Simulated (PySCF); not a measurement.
# 1-chloro-3,3-dimethylbutane (C₆H₁₃Cl): runs on many settings

Aim: see how 1-chloro-3,3-dimethylbutane (C₆H₁₃Cl) (`CC(C)(C)CCCl`) answers to the choice of functional, basis, grid and SCF options.

Programs: PySCF 2.14.0, with density-fitted response routines of our own. Each step states its level of theory. These are calculated values for one molecule, in the gas phase or a continuum, unless marked as measured. Atoms count from 0, in the outputs and in this text.

### 1 The molecule as given

20 atoms, charge 0, multiplicity 1; geometry from: GFN2-xTB.

Bonds of the start (Å): C0–C1 1.53, C1–C2 1.53, C1–C3 1.53, C1–C4 1.54, C4–C5 1.52, C5–Cl6 1.79, C0–H7 1.09, C0–H8 1.09, C0–H9 1.09, C2–H10 1.09, C2–H11 1.09, C2–H12 1.09, C3–H13 1.09, C3–H14 1.09, C3–H15 1.09, C4–H16 1.09, C4–H17 1.09, C5–H18 1.09, C5–H19 1.09.

### 2 Shielding tensors: HSE06/6-31++G**

The job: settings as JSON, then the geometry in Å.

```
{"job": {"kind": "nmr", "xc": "HSE06", "basis": "6-31++G**", "pop": false, "grid": 0, "scf": {"max_cycle": 57}}, "charge": 0, "multiplicity": 1}
C     -1.264979     0.851561    -1.158264
C     -0.446036     0.076573    -0.120541
C     -0.772946    -1.413158    -0.244037
C     -0.821638     0.571932     1.277854
C      1.044062     0.338988    -0.416543
C      2.013124    -0.338790     0.537961
Cl     3.695415     0.042937     0.064373
H     -1.022650     0.519776    -2.165125
H     -2.329092     0.697771    -0.995426
H     -1.060194     1.917359    -1.090500
H     -0.278692    -1.990807     0.532891
H     -1.845055    -1.568846    -0.146887
H     -0.460022    -1.795199    -1.212956
H     -1.898912     0.512671     1.415897
H     -0.518273     1.607570     1.412954
H     -0.350656    -0.031408     2.049829
H      1.223694     1.415868    -0.381321
H      1.262457     0.001504    -1.432257
H      1.897268     0.018102     1.559972
H      1.927979    -1.423726     0.509089
```

Level: GIAO HSE06/6-31++G** NMR shielding, non-relativistic, gas phase.

On the command line:

```
OMP_NUM_THREADS=1 python probes_run.py task.json out
```

One launch serves the whole session: the jobs run in the order shown.

The log of the run:

```text
final grid: 16200 points
cycle   1  E = -696.2621843098  dE =  4.442e-01  |g| = 4.780e-01  |ddm| = 4.515e+00
cycle   2  E = -696.2404535447  dE =  2.173e-02  |g| = 5.610e-01  |ddm| = 3.961e+00
cycle   3  E = -696.3273086977  dE = -8.686e-02  |g| = 5.456e-02  |ddm| = 3.151e+00
cycle   4  E = -696.3279616336  dE = -6.529e-04  |g| = 2.362e-02  |ddm| = 3.367e-01
cycle   5  E = -696.3280959025  dE = -1.343e-04  |g| = 4.264e-03  |ddm| = 8.390e-02
cycle   6  E = -696.3281002211  dE = -4.319e-06  |g| = 1.078e-03  |ddm| = 1.267e-02
cycle   7  E = -696.3281004942  dE = -2.731e-07  |g| = 3.574e-04  |ddm| = 6.008e-03
cycle   8  E = -696.3281005271  dE = -3.287e-08  |g| = 7.234e-05  |ddm| = 2.205e-03
cycle   9  E = -696.3281005285  dE = -1.472e-09  |g| = 1.418e-05  |ddm| = 2.249e-04
cycle  10  E = -696.3281005286  dE = -5.230e-11  |g| = 2.411e-06  |ddm| = 8.017e-05
converged SCF energy = -696.3281005286

GIAO shielding tensors (ppm)
atom      isotropic    diamagn.    paramagn.     s11        s22        s33       span
  0 C      164.520     241.264     -76.745    144.375    150.932    198.253     53.878
  1 C      165.400     255.244     -89.843    162.257    164.080    169.864      7.607
  2 C      169.890     244.233     -74.343    152.150    160.411    197.109     44.959
  3 C      169.982     244.021     -74.039    152.971    160.149    196.826     43.855
  4 C      147.759     254.215    -106.456    124.340    136.976    181.961     57.621
  5 C      152.766     247.274     -94.508    121.920    149.563    186.815     64.895
  6 Cl     878.760    1137.546    -258.786    722.025    814.885   1099.370    377.345
  7 H       30.862      28.660       2.202     27.264     28.525     36.797      9.533
  8 H       30.959      30.164       0.795     27.297     28.331     37.249      9.952
  9 H       30.858      28.734       2.124     27.260     28.525     36.789      9.529
 10 H       30.828      30.386       0.442     26.390     29.968     36.127      9.737
 11 H       30.940      30.405       0.535     27.217     28.612     36.989      9.772
 12 H       31.027      30.353       0.675     27.533     28.423     37.127      9.594
 13 H       30.944      30.327       0.618     27.186     28.650     36.998      9.812
 14 H       31.018      30.421       0.597     27.459     28.501     37.094      9.635
 15 H       30.861      30.408       0.453     26.517     29.895     36.170      9.653
 16 H       30.105      32.989      -2.884     25.494     31.608     33.214      7.719
 17 H       30.121      32.994      -2.873     25.546     31.542     33.277      7.731
 18 H       28.251      30.198      -1.946     21.090     30.054     33.610     12.520
 19 H       28.242      30.200      -1.959     21.082     30.039     33.603     12.521
```

Wall time 38 s (1 thread of Intel Xeon Platinum 8488C, shared host); peak memory 1 GiB.

It converged, yet the result is unsound: grid level 0 is too coarse.

### 3 NMR shieldings: revPBE/def2-SVP

The job, as its differences from that of step 2:

```diff
@@ -1,2 +1,2 @@
-{"job": {"kind": "nmr", "xc": "HSE06", "basis": "6-31++G**", "pop": false, "grid": 0, "scf": {"max_cycle": 57}}, "charge": 0, "multiplicity": 1}
+{"job": {"kind": "nmr", "xc": "revPBE", "basis": "def2-SVP", "pop": true}, "charge": 0, "multiplicity": 1}
 C     -1.264979     0.851561    -1.158264
```

Level: GIAO revPBE/def2-SVP NMR shielding, non-relativistic, gas phase.

The log of the run:

```text
coarse grid: 16200 points
cycle   1  E = -695.9873932248  dE =  2.350e-01  |g| = 5.784e-01  |ddm| = 4.339e+00
cycle   2  E = -695.8756619450  dE =  1.117e-01  |g| = 8.624e-01  |ddm| = 1.872e+00
cycle   3  E = -696.0839417160  dE = -2.083e-01  |g| = 8.889e-02  |ddm| = 1.192e+00
cycle   4  E = -696.0857545039  dE = -1.813e-03  |g| = 3.334e-02  |ddm| = 1.967e-01
cycle   5  E = -696.0860091589  dE = -2.547e-04  |g| = 9.809e-03  |ddm| = 4.427e-02
cycle   6  E = -696.0860314716  dE = -2.231e-05  |g| = 2.647e-03  |ddm| = 1.242e-02
cycle   7  E = -696.0860329928  dE = -1.521e-06  |g| = 9.719e-04  |ddm| = 3.627e-03
final grid: 148832 points
cycle   8  E = -696.1888197020  dE = -7.609e-05  |g| = 1.616e-02  |ddm| = 7.497e-02
cycle   9  E = -696.1887144499  dE =  1.053e-04  |g| = 2.541e-02  |ddm| = 4.631e-02
cycle  10  E = -696.1888886338  dE = -1.742e-04  |g| = 2.688e-03  |ddm| = 3.212e-02
cycle  11  E = -696.1888905550  dE = -1.921e-06  |g| = 5.399e-04  |ddm| = 5.280e-03
cycle  12  E = -696.1888906248  dE = -6.981e-08  |g| = 1.246e-04  |ddm| = 6.477e-04
cycle  13  E = -696.1888906285  dE = -3.708e-09  |g| = 3.597e-05  |ddm| = 1.796e-04
cycle  14  E = -696.1888906288  dE = -2.674e-10  |g| = 1.528e-05  |ddm| = 5.248e-05
converged SCF energy = -696.1888906288

GIAO shielding tensors (ppm)
atom      isotropic    diamagn.    paramagn.     s11        s22        s33       span
  0 C      157.264     245.662     -88.398    137.687    144.857    189.249     51.562
  1 C      159.774     245.198     -85.424    155.694    158.697    164.931      9.237
  2 C      163.589     247.133     -83.545    146.712    154.637    189.418     42.706
  3 C      163.608     247.185     -83.577    147.336    154.370    189.119     41.784
  4 C      141.036     246.583    -105.547    118.462    130.236    174.410     55.948
  5 C      146.291     246.095     -99.803    114.864    142.894    181.116     66.252
  6 Cl     876.115    1143.582    -267.467    724.863    804.244   1099.238    374.375
  7 H       30.825      31.438      -0.613     27.549     28.547     36.379      8.830
  8 H       30.944      31.082      -0.137     27.604     28.361     36.868      9.264
  9 H       30.827      31.456      -0.629     27.557     28.547     36.377      8.821
 10 H       30.778      33.056      -2.277     26.599     29.991     35.745      9.146
 11 H       30.938      31.589      -0.651     27.520     28.681     36.612      9.092
 12 H       31.039      32.311      -1.272     27.780     28.536     36.800      9.021
 13 H       30.940      31.609      -0.669     27.486     28.716     36.616      9.130
 14 H       31.026      32.369      -1.343     27.700     28.620     36.757      9.057
 15 H       30.814      33.047      -2.233     26.721     29.920     35.800      9.080
 16 H       30.119      32.980      -2.861     25.864     31.455     33.039      7.174
 17 H       30.126      32.971      -2.845     25.897     31.384     33.098      7.201
 18 H       28.264      31.295      -3.030     21.303     29.782     33.708     12.404
 19 H       28.254      31.342      -3.088     21.286     29.762     33.714     12.429
```

Wall time 30 s (1 thread of Intel Xeon Platinum 8488C, shared host); peak memory 0.66 GiB.

The references, computed at this level on geometries of the same kind, shield at (ppm): 1H TMS 31.82, 13C TMS 191.9. Their shielding less the atom's gives the shift. The references are single molecules in the gas phase. Atoms listed in one row are averaged.

| atoms | environment | σ (ppm) | δ (ppm) |
| --- | --- | --- | --- |
| C4 | sp3 CH2 | 141.0 | 50.9 |
| C5 | sp3 CH2 bonded to Cl | 146.3 | 45.6 |
| C1 | quaternary sp3 carbon | 159.8 | 32.2 |
| C0, C2, C3 | methyl carbon | 161.5 | 30.4 |
| H18, H19 | hydrogen on an sp3 CH2 bonded to Cl | 28.26 | 3.56 |
| H16, H17 | hydrogen on an sp3 CH2 | 30.12 | 1.70 |
| H7, H8, H9, H10, H11 and 4 more | hydrogen on a methyl carbon | 30.90 | 0.91 |
| Cl6 | chlorine bonded to C | 876 | – |

Charges from the same density, by scheme (e):

| atoms | Mulliken | IAO | Hirshfeld | ESP fit |
| --- | --- | --- | --- | --- |
| C0, C2, C3 | 0.10 | -0.40 | -0.10 | -0.40 |
| C1 | -0.42 | 0.06 | 0.04 | 0.58 |
| C4 | 0.09 | -0.25 | -0.06 | 0.03 |
| C5 | 0.01 | -0.22 | -0.02 | -0.28 |
| Cl6 | -0.17 | -0.11 | -0.08 | -0.14 |

Mayer bond orders: C0–C1 1.05, C1–C2 1.04, C1–C3 1.04, C1–C4 1.02, C4–C5 1.06, C5–Cl6 1.01.

(Continued in part 2 of 3.)
